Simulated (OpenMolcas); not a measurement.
# Pa³⁺ in CsCaF3: RASSCF and RASPT2 levels and susceptibility, part 2 of 2

Which state of Pa³⁺ lies lowest among these ligands, how large is the field, and what χT follows?

OpenMolcas 26.06; ANO-RCC-VDZP, DKH2, active space 2 electrons in 12 orbitals (RAS2 5f; RAS3 6d, at most 1 electrons), orbitals: per spin and parity. Surroundings: its 6 nearest fluoride ions at 2.32 Å, on the cation site of CsCaF3 (a = 4.526 Å). The rest of the host is ab initio model potentials to 7.6 Å, with orthogonalisation functions on the cations behind the ligands, and point charges beyond; the distance is set by hand, nothing relaxes, and no local charge compensation is placed. Ligand basis ANO-RCC-VDZP. The steps go on from the part before.

## (8) CASPT2: IPEA 0.25, imaginary shift 0.1 (closed shells correlated: 6s 6p of the metal, with ligand shells; the Frozen line counts the rest)

The input, a.inp:

```
>>> COPY JOB001 $Project.JobIph
&CASPT2
Multistate=21 1 2 3 4 5 6 7 8 9 10 11 12 13 14 15 16 17 18 19 20 21
NoMult
Frozen=23 22
IPEA=0.25
Imaginary=0.1
MaxIter=60
WThr=0.0 0.3 0.05
PrWF=0.5
NoMix
>>> COPY JOB002 $Project.JobIph
&CASPT2
Multistate=28 1 2 3 4 5 6 7 8 9 10 11 12 13 14 15 16 17 18 19 20 21 22
23 24 25 26 27 28
NoMult
Frozen=23 22
IPEA=0.25
Imaginary=0.1
MaxIter=60
WThr=0.0 0.3 0.05
PrWF=0.5
NoMix
>>> COPY JOB003 $Project.JobIph
&CASPT2
Multistate=35 1 2 3 4 5 6 7 8 9 10 11 12 13 14 15 16 17 18 19 20 21 22
23 24 25 26 27 28 29 30 31 32 33 34 35
NoMult
Frozen=23 22
IPEA=0.25
Imaginary=0.1
MaxIter=60
WThr=0.0 0.3 0.05
PrWF=0.5
NoMix
>>> COPY JOB004 $Project.JobIph
&CASPT2
Multistate=35 1 2 3 4 5 6 7 8 9 10 11 12 13 14 15 16 17 18 19 20 21 22
23 24 25 26 27 28 29 30 31 32 33 34 35
NoMult
Frozen=23 22
IPEA=0.25
Imaginary=0.1
MaxIter=60
WThr=0.0 0.3 0.05
PrWF=0.5
NoMix
```

Output:

```text
Orbital specifications:
      -----------------------

      Symmetry species                           1   2
                                                ag  au
      Frozen orbitals                           23  22
      Inactive orbitals                         13  15
      Active orbitals                            5   7
      Secondary orbitals                        55  52
      Deleted orbitals                           0   0
      Number of basis functions                 96  96
Type of calculation                        SS-CASPT2
      Fock operator                              state-specific
      IPEA shift                                 0.25
      Real shift                                 0.00
      Imaginary shift                            0.10
      The input orbitals will be transformed to quasi-canonical
Reference energy:      -27776.9911055373
      E2 (Non-variational):      -1.4841926648
      Shift correction:          -0.0011160011
      E2 (Variational):          -1.4853086659
      Total energy:          -27778.4764142032
      Residual norm:              0.0000003164
      Reference weight:           0.72921
      Contributions to the CASPT2 correlation energy
      Active & Virtual Only:         -0.0049741522
      One Inactive Excited:          -0.0857033902
      Two Inactive Excited:          -1.3935151224
Reference energy:      -27776.9911055373
      E2 (Non-variational):      -1.4841290210
      Shift correction:          -0.0011155684
      E2 (Variational):          -1.4852445894
      Total energy:          -27778.4763501267
      Residual norm:              0.0000003153
      Reference weight:           0.72924
      Contributions to the CASPT2 correlation energy
      Active & Virtual Only:         -0.0049738407
      One Inactive Excited:          -0.0856411770
      Two Inactive Excited:          -1.3935140033
::    CASPT2 Root  1     Total energy: -27778.47641420
::    CASPT2 Root  2     Total energy: -27778.47635013
::    CASPT2 Root  3     Total energy: -27778.47619910
::    CASPT2 Root  4     Total energy: -27778.47047598
::    CASPT2 Root  5     Total energy: -27778.47047322
::    CASPT2 Root  6     Total energy: -27778.47047664
::    CASPT2 Root  7     Total energy: -27778.46319119
::    CASPT2 Root  8     Total energy: -27778.46315877
::    CASPT2 Root  9     Total energy: -27778.46316377
::    CASPT2 Root 10     Total energy: -27778.45755923
::    CASPT2 Root 11     Total energy: -27778.45750059
::    CASPT2 Root 12     Total energy: -27778.44881218
::    CASPT2 Root 13     Total energy: -27778.44879711
::    CASPT2 Root 14     Total energy: -27778.44880953
::    CASPT2 Root 15     Total energy: -27778.44063546
::    CASPT2 Root 16     Total energy: -27778.44063849
::    CASPT2 Root 17     Total energy: -27778.44074224
::    CASPT2 Root 18     Total energy: -27778.44353663
::    CASPT2 Root 19     Total energy: -27778.39615167
::    CASPT2 Root 20     Total energy: -27778.39616957
::    CASPT2 Root 21     Total energy: -27778.39611795
Orbital specifications:
      -----------------------

      Symmetry species                           1   2
                                                ag  au
      Frozen orbitals                           23  22
      Inactive orbitals                         13  15
      Active orbitals                            5   7
      Secondary orbitals                        55  52
      Deleted orbitals                           0   0
      Number of basis functions                 96  96
Type of calculation                        SS-CASPT2
      Fock operator                              state-specific
      IPEA shift                                 0.25
      Real shift                                 0.00
      Imaginary shift                            0.10
      The input orbitals will be transformed to quasi-canonical
Reference energy:      -27776.9665859405
      E2 (Non-variational):      -1.4844585604
      Shift correction:          -0.0010978693
      E2 (Variational):          -1.4855564296
      Total energy:          -27778.4521423701
      Residual norm:              0.0000009425
      Reference weight:           0.72996
      Contributions to the CASPT2 correlation energy
      Active & Virtual Only:         -0.0079275257
      One Inactive Excited:          -0.0809687453
      Two Inactive Excited:          -1.3955622894
Reference energy:      -27776.9664367410
      E2 (Non-variational):      -1.4862132437
      Shift correction:          -0.0011214017
      E2 (Variational):          -1.4873346454
      Total energy:          -27778.4537713864
      Residual norm:              0.0000001438
      Reference weight:           0.72898
      Contributions to the CASPT2 correlation energy
      Active & Virtual Only:         -0.0084228597
      One Inactive Excited:          -0.0847873480
      Two Inactive Excited:          -1.3930030361
::    CASPT2 Root  1     Total energy: -27778.45214237
::    CASPT2 Root  2     Total energy: -27778.45377139
::    CASPT2 Root  3     Total energy: -27778.45398010
::    CASPT2 Root  4     Total energy: -27778.45474856
::    CASPT2 Root  5     Total energy: -27778.45480530
::    CASPT2 Root  6     Total energy: -27778.45514925
::    CASPT2 Root  7     Total energy: -27778.44087800
::    CASPT2 Root  8     Total energy: -27778.44083627
::    CASPT2 Root  9     Total energy: -27778.44085663
::    CASPT2 Root 10     Total energy: -27778.43062323
::    CASPT2 Root 11     Total energy: -27778.43071130
::    CASPT2 Root 12     Total energy: -27778.43071705
::    CASPT2 Root 13     Total energy: -27778.41462636
::    CASPT2 Root 14     Total energy: -27778.41455637
::    CASPT2 Root 15     Total energy: -27778.41002757
::    CASPT2 Root 16     Total energy: -27778.40881394
::    CASPT2 Root 17     Total energy: -27778.40881407
::    CASPT2 Root 18     Total energy: -27778.40886223
::    CASPT2 Root 19     Total energy: -27778.40664431
::    CASPT2 Root 20     Total energy: -27778.40662111
::    CASPT2 Root 21     Total energy: -27778.40665058
::    CASPT2 Root 22     Total energy: -27778.39830921
::    CASPT2 Root 23     Total energy: -27778.38316035
::    CASPT2 Root 24     Total energy: -27778.38328058
::    CASPT2 Root 25     Total energy: -27778.38328230
::    CASPT2 Root 26     Total energy: -27778.37601195
::    CASPT2 Root 27     Total energy: -27778.37595508
::    CASPT2 Root 28     Total energy: -27778.31789610
Orbital specifications:
      -----------------------

      Symmetry species                           1   2
                                                ag  au
      Frozen orbitals                           23  22
      Inactive orbitals                         13  15
      Active orbitals                            5   7
      Secondary orbitals                        55  52
      Deleted orbitals                           0   0
      Number of basis functions                 96  96
Type of calculation                        SS-CASPT2
      Fock operator                              state-specific
      IPEA shift                                 0.25
      Real shift                                 0.00
      Imaginary shift                            0.10
      The input orbitals will be transformed to quasi-canonical
Reference energy:      -27776.9629848515
      E2 (Non-variational):      -1.4691800042
      Shift correction:          -0.0011222938
      E2 (Variational):          -1.4703022980
      Total energy:          -27778.4332871494
      Residual norm:              0.0000000916
      Reference weight:           0.73018
      Contributions to the CASPT2 correlation energy
      Active & Virtual Only:         -0.0032900592
      One Inactive Excited:          -0.0790945370
      Two Inactive Excited:          -1.3867954080
Reference energy:      -27776.9629848514
      E2 (Non-variational):      -1.4692321255
      Shift correction:          -0.0011229202
      E2 (Variational):          -1.4703550457
      Total energy:          -27778.4333398971
      Residual norm:              0.0000000916
      Reference weight:           0.73015
      Contributions to the CASPT2 correlation energy
      Active & Virtual Only:         -0.0032888120
      One Inactive Excited:          -0.0791480720
      Two Inactive Excited:          -1.3867952415
::    CASPT2 Root  1     Total energy: -27778.43328715
::    CASPT2 Root  2     Total energy: -27778.43333990
::    CASPT2 Root  3     Total energy: -27778.43328315
::    CASPT2 Root  4     Total energy: -27778.42855683
::    CASPT2 Root  5     Total energy: -27778.42855618
::    CASPT2 Root  6     Total energy: -27778.42857108
::    CASPT2 Root  7     Total energy: -27778.41469469
::    CASPT2 Root  8     Total energy: -27778.41658778
::    CASPT2 Root  9     Total energy: -27778.41662598
::    CASPT2 Root 10     Total energy: -27778.41704965
::    CASPT2 Root 11     Total energy: -27778.41380672
::    CASPT2 Root 12     Total energy: -27778.41381465
::    CASPT2 Root 13     Total energy: -27778.41392915
::    CASPT2 Root 14     Total energy: -27778.39951602
::    CASPT2 Root 15     Total energy: -27778.39956758
::    CASPT2 Root 16     Total energy: -27778.39953459
::    CASPT2 Root 17     Total energy: -27778.39705106
::    CASPT2 Root 18     Total energy: -27778.39704315
::    CASPT2 Root 19     Total energy: -27778.39705604
::    CASPT2 Root 20     Total energy: -27778.40024381
::    CASPT2 Root 21     Total energy: -27778.40022899
::    CASPT2 Root 22     Total energy: -27778.26796060
::    CASPT2 Root 23     Total energy: -27778.26795845
::    CASPT2 Root 24     Total energy: -27778.26774244
::    CASPT2 Root 25     Total energy: -27778.26318238
::    CASPT2 Root 26     Total energy: -27778.26308719
::    CASPT2 Root 27     Total energy: -27778.25752957
::    CASPT2 Root 28     Total energy: -27778.25767588
::    CASPT2 Root 29     Total energy: -27778.25767485
::    CASPT2 Root 30     Total energy: -27778.25094511
Orbital specifications:
      -----------------------

      Symmetry species                           1   2
                                                ag  au
      Frozen orbitals                           23  22
      Inactive orbitals                         13  15
      Active orbitals                            5   7
      Secondary orbitals                        55  52
      Deleted orbitals                           0   0
      Number of basis functions                 96  96
Type of calculation                        SS-CASPT2
      Fock operator                              state-specific
      IPEA shift                                 0.25
      Real shift                                 0.00
      Imaginary shift                            0.10
      The input orbitals will be transformed to quasi-canonical
Reference energy:      -27776.9686812114
      E2 (Non-variational):      -1.4729925674
      Shift correction:          -0.0011605176
      E2 (Variational):          -1.4741530851
      Total energy:          -27778.4428342965
      Residual norm:              0.0000002056
      Reference weight:           0.72807
      Contributions to the CASPT2 correlation energy
      Active & Virtual Only:         -0.0048850877
      One Inactive Excited:          -0.0815423935
      Two Inactive Excited:          -1.3865650863
Reference energy:      -27776.9536340922
      E2 (Non-variational):      -1.4759952571
      Shift correction:          -0.0011938176
      E2 (Variational):          -1.4771890747
      Total energy:          -27778.4308231669
      Residual norm:              0.0000005344
      Reference weight:           0.72646
      Contributions to the CASPT2 correlation energy
      Active & Virtual Only:         -0.0051097230
      One Inactive Excited:          -0.0843709965
      Two Inactive Excited:          -1.3865145377
::    CASPT2 Root  1     Total energy: -27778.44283430
::    CASPT2 Root  2     Total energy: -27778.43082317
::    CASPT2 Root  3     Total energy: -27778.43007534
::    CASPT2 Root  4     Total energy: -27778.43007440
::    CASPT2 Root  5     Total energy: -27778.42728476
::    CASPT2 Root  6     Total energy: -27778.42726615
::    CASPT2 Root  7     Total energy: -27778.40782762
::    CASPT2 Root  8     Total energy: -27778.40782517
::    CASPT2 Root  9     Total energy: -27778.40795891
::    CASPT2 Root 10     Total energy: -27778.39321480
::    CASPT2 Root 11     Total energy: -27778.39326724
::    CASPT2 Root 12     Total energy: -27778.38132743
::    CASPT2 Root 13     Total energy: -27778.39005143
::    CASPT2 Root 14     Total energy: -27778.39017213
::    CASPT2 Root 15     Total energy: -27778.39002257
::    CASPT2 Root 16     Total energy: -27778.38057486
::    CASPT2 Root 17     Total energy: -27778.38057445
::    CASPT2 Root 18     Total energy: -27778.38058668
::    CASPT2 Root 19     Total energy: -27778.35505244
::    CASPT2 Root 20     Total energy: -27778.35506421
::    CASPT2 Root 21     Total energy: -27778.35506509
::    CASPT2 Root 22     Total energy: -27778.26876681
::    CASPT2 Root 23     Total energy: -27778.26876948
::    CASPT2 Root 24     Total energy: -27778.26876738
::    CASPT2 Root 25     Total energy: -27778.25574266
::    CASPT2 Root 26     Total energy: -27778.25574331
::    CASPT2 Root 27     Total energy: -27778.22942014
::    CASPT2 Root 28     Total energy: -27778.22944029
::    CASPT2 Root 29     Total energy: -27778.22943773
::    CASPT2 Root 30     Total energy: -27778.22915644
```

This run: 17 min of run time, 1 thread of Intel Xeon 6975P-C (Granite Rapids), shared host.

SS-RASPT2: lowest energy less the reference's lowest, -1.4852 hartree; reference weights 0.712 to 0.730.

States without spin-orbit coupling:

| state | degeneracy | E (cm-1) | free-ion L (%) |
| --- | --- | --- | --- |
| 3T1 | 3 | 0 | H (99) |
| 3T1 | 3 | 1283 | H (58) |
| 3T2 | 3 | 2886 | H (99) |
| 3E | 2 | 4124 | H (100) |
| 1T1 | 3 | 4701 | G (92) |
| 1E | 2 | 4926 | G (95) |
| 1A1 | 1 | 5307 | G (86) |
| 3T2 | 3 | 6039 | F (99) |
| 3A2 | 1 | 7195 | F (100) |
| 1A1 | 1 | 7350 |  |
| 1T2 | 3 | 7783 | G (94) |
| 3T1 | 3 | 7824 | F (56) |
| 3T1 | 3 | 9441 |  |
| 1T2 | 3 | 10016 | D (92) |
| 1T1 | 3 | 10095 |  |
| 3T2 | 3 | 10482 |  |
| 1E | 2 | 10764 |  |
| 3A1 | 1 | 13009 |  |
| 3E | 2 | 13106 |  |
| 3A2 | 1 | 13525 |  |
| 1E | 2 | 13548 | D (73) |
| 3T1 | 3 | 13711 |  |
| 1A1 | 1 | 14550 | I (87) |
| 1T1 | 3 | 14813 | I (92) |

With spin-orbit coupling:

```tsv
E (cm-1)	Degeneracy	Label	2S+1
0	1	A1	3
1220	3	T1	3
1810	2	E	3
2830	3	T2	3
5140	2	E	3
5500	3	T2	3
6220	3	T1	3
6740	3	T1	3
7530	3	T2	3
7900	1	A1	3
8590	2	E	3
9530	3	T1	3
9660	2	E	3
9710	3	T2	3
10190	1	A2	3
10420	3	T2	3
10430	3	T1	3
10520	2	E	3
10740	3	T2	3
10950	2	E	3
10970	1	A1	1
11730	3	T2	3
11750	1	A2	3
11970	3	T1	3
```

Powder χT (cm³ K/mol): 0.00 at 2 K, 0.01 at 5 K, 0.01 at 10 K, 0.03 at 20 K, 0.07 at 50 K, 0.14 at 100 K, 0.21 at 150 K, 0.28 at 200 K, 0.35 at 250 K, 0.42 at 300 K.

## (9) The methods side by side

A. RASSCF
B. SS-RASPT2, IPEA 0.25, imaginary shift 0.1 (closed shells correlated: 6s 6p of the metal, with ligand shells; the Frozen line counts the rest)

```csv
method,ground state,first state of that spin (cm-1),first gap with spin-orbit (cm-1),χT at 300 K
A,3T1,3T1 1804,1172.9,0.45
B,3T1,3T1 1283,1221.3,0.42
```

## (10) Summary of results

This closing draws on all 2 parts.

| quantity | value |
| --- | --- |
| method | SS-RASPT2, IPEA 0.25, imaginary shift 0.1 (closed shells correlated: 6s 6p of the metal, with ligand shells; the Frozen line counts the rest) |
| spin-free ground state | 3T1, 3-fold in its orbital part |
| first state of the same spin within the active space | 3T1 at 1280 cm⁻¹ |
| lowest level | 1-fold A1 |
| next level | 1221.3 cm⁻¹ |
| χT at 300 K | 0.42 cm³ K/mol |
| effective moment at 300 K | 1.83 μB |

Cost by method:

```csv
method,time of its own steps,time with the reference
A. RASSCF,77 s,77 s
"B. SS-RASPT2, IPEA 0.25, imaginary shift 0.1, +6s 6p",17 min,18 min
```

Times are of one thread on a shared host.

The spin-free ground state (3T1) comes to 99 % from free-ion H terms and keeps the highest spin of the shell. CASPT2 does not keep the components of a term degenerate, and the means are used.
